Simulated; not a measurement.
# Ta2Si2O: from a guess to a relaxed structure

Aim: relax a trial structure of Ta2Si2O and see where it ends.

Program: an electronic-structure code. Level of theory: DFT PBE, scalar-relativistic, plane waves, PAW. These are calculated values, not measurements.

**1. The system as given**

The structure is tetragonal, space group I4/mmm (No. 139). Conventional cell: a = 3.834 Å, b = 3.834 Å, c = 9.537 Å, α = 90.00°, β = 90.00°, γ = 90.00°. Ta (site symmetry 4mm) has 4 Si at 2.27 Å and 1 Ta at 2.33 Å and 4 O at 2.95 Å as nearest neighbours. Si (site symmetry -4m2) has 4 Ta at 2.27 Å as nearest neighbours. O (site symmetry 4/mmm) is surrounded by 8 Ta at 2.95 Å.

Coordinates:

```
CELL_PARAMETERS angstrom
-1.91691 1.91691 4.76868
1.91691 -1.91691 4.76868
1.91691 1.91691 -4.76868
ATOMIC_POSITIONS crystal
Ta 0.37800 0.37800 0.00000
Ta 0.62200 0.62200 0.00000
Si 0.75000 0.25000 0.50000
Si 0.25000 0.75000 0.50000
O 0.00000 0.00000 0.00000
```

Recipe of the guess: species swapped into a database cell of YGe2Rh2 (I4/mmm, No. 139), with O on the Y sites, Ta on the Ge sites and Si on the Rh sites. The dimensions are guesses.

**2. A first look at the guess**

Input file input.yaml:

```yaml
crystal:
  lattice:
    - [-1.91690924, 1.91690924, 4.76867936]
    - [1.91690924, -1.91690924, 4.76867936]
    - [1.91690924, 1.91690924, -4.76867936]
  atoms:
    - { symbol: Ta, position: [0.37799999, 0.37799999, 0.0] }
    - { symbol: Ta, position: [0.62200001, 0.62200001, 0.0] }
    - { symbol: Si, position: [0.75, 0.25, 0.5] }
    - { symbol: Si, position: [0.25, 0.75, 0.5] }
    - { symbol: O, position: [0.0, 0.0, 0.0] }
basis:
  ecutwfc: 420
kpoints:
  mp_grid: { grid: [6, 6, 6] }
hamiltonian:
  xc: pbe
scf:
  occupations: { method: gaussian, width: 0.1 }
  lower_state_search: "off"
output:
  forces: true
  stress: true
  eigenvalues: true
```

Run with:

```sh
$ dft run input.yaml --threads 1 --pin off --max-ram 2560MiB --backend cpu --events-out ev --progress --plain --runs-dir out
```

What it wrote (excerpt; [...] marks lines left out):

```text
Warning: RAYON_NUM_THREADS=1 ignored (pool sized by the plan → 1); use --threads N
[...]
Pseudopotentials: kind: paw
Pseudopotential: Ta, paw, valence charge 13, recommended cutoff 420 eV (normal), Ta.paw
Pseudopotential: Si, paw, valence charge 4, recommended cutoff 420 eV (normal), Si.paw
Pseudopotential: O, paw, valence charge 6, recommended cutoff 420 eV (normal), O.paw
Functional definition: PBE
[...]
Crystal: 5 atoms, lattice volume = 70.091 Å³
Basis set: ecut = 420 eV, 1355 PW (Γ), FFT grids on a1+a3, a2+a3, a3, exchange–correlation on 54×54×80 points (8 copies of the dense FFT grid, shifted against one another)
Bands: 25, of which v1, the nominal top of the filled ones, is band 20 counted from 1 (19 counted from 0)
[...]
SCF converged after 6 iterations
Free energy (F): -21692.773713 eV
[...]
E sigma→0 (E₀):  -21692.763761 eV
Entropy (-TS):   -0.019905 eV (-3.981 meV/atom)
Fermi energy:    14.194078 eV
[...]
--- Forces (eV/Å), atoms counted from 1 ---
  atom   1  Ta     0.00000000     0.00000000     4.22338107
  atom   2  Ta     0.00000000    -0.00000000    -4.22338107
  atom   3  Si     0.00000000     0.00000000     0.00000000
  atom   4  Si    -0.00000000    -0.00000000     0.00000000
  atom   5  O      0.00000000     0.00000000    -0.00000000
[...]
--- Stress (GPa, compression-positive) ---
       39.880794       0.000000       0.000000
        0.000000      39.880794       0.000000
        0.000000       0.000000      79.211722
  P = ⅓ Tr σ = 52.9911 GPa (529.911 kbar)
--- Band table (eV; the first three rows and the last of 30) ---
[... band rows left out ...]
[...]
```

It took 1.8 s on 1 thread of Intel Xeon 6975P-C (Granite Rapids), shared host; peak memory 0.39 GiB.

From the probe: pressure 53.0 GPa, largest force 4.22 eV/Å, gap on this mesh none (metal). A guess like this is first relaxed loosely on the coarse mesh.

**3. Spin check on a coarse mesh**

input.yaml: that of step 2 with these lines changed.

```diff
@@ -6,4 +6,4 @@
   atoms:
-    - { symbol: Ta, position: [0.37799999, 0.37799999, 0.0] }
-    - { symbol: Ta, position: [0.62200001, 0.62200001, 0.0] }
+    - { symbol: Ta, position: [0.37799999, 0.37799999, 0.0], spin: 1.0 }
+    - { symbol: Ta, position: [0.62200001, 0.62200001, 0.0], spin: 1.0 }
     - { symbol: Si, position: [0.75, 0.25, 0.5] }
@@ -24 +24,4 @@
   eigenvalues: true
+  populations: true
+magnetization:
+  spin_polarized: true
```

Run with:

```sh
$ dft run input.yaml --threads 1 --pin off --max-ram 2560MiB --backend cpu --events-out ev --progress --plain --runs-dir out
```

What it wrote (excerpt; [...] marks lines left out):

```text
[...]
SCF converged after 17 iterations
Magnetization: -0.0000 μB (20.0000 up, 20.0000 down)
Absolute magnetization: 0.0000 μB (∫|ρ↑−ρ↓|, with the PAW one-centre terms)
Spin contamination: 0.0000 ħ² per cell (⟨S²⟩ above its minimum at these occupations)
[...]
        0.000000      39.880688       0.000000
       -0.000000      -0.000000      79.211810
  P = ⅓ Tr σ = 52.9911 GPa (529.911 kbar)
--- Band table (eV; the first three rows and the last of 60) ---
[... band rows left out ...]
[...]
--- Löwdin populations: 5 sites ---
  site symbol       q [e]    m [muB]
     0     Ta     12.7827    -0.0000
     1     Ta     12.7827    -0.0000
     2     Si      3.7226    -0.0000
     3     Si      3.7226    -0.0000
     4      O      6.6884     0.0000
  spilling = 0.007526 (of n_electrons = 40.000000)
```

Wall time 6.3 s (1 thread of Intel Xeon 6975P-C (Granite Rapids), shared host); peak memory 0.43 GiB.

Per atom:

```tsv
atom	Löwdin electrons
Ta1	12.78
Ta2	12.78
Si3	3.72
Si4	3.72
O5	6.69
```

The Löwdin counts miss 0.30 of the 40 electrons, which the atomic orbitals do not span, so they are no charges.

The same cell is solved with trial moments on Ta. The largest site moment that stays is 0.00 μB and the cell's total 0.00 μB. The workflow keeps spin only above 0.25 μB on a site, so the next run goes without spin.

(Continued in part 2 of 3.)
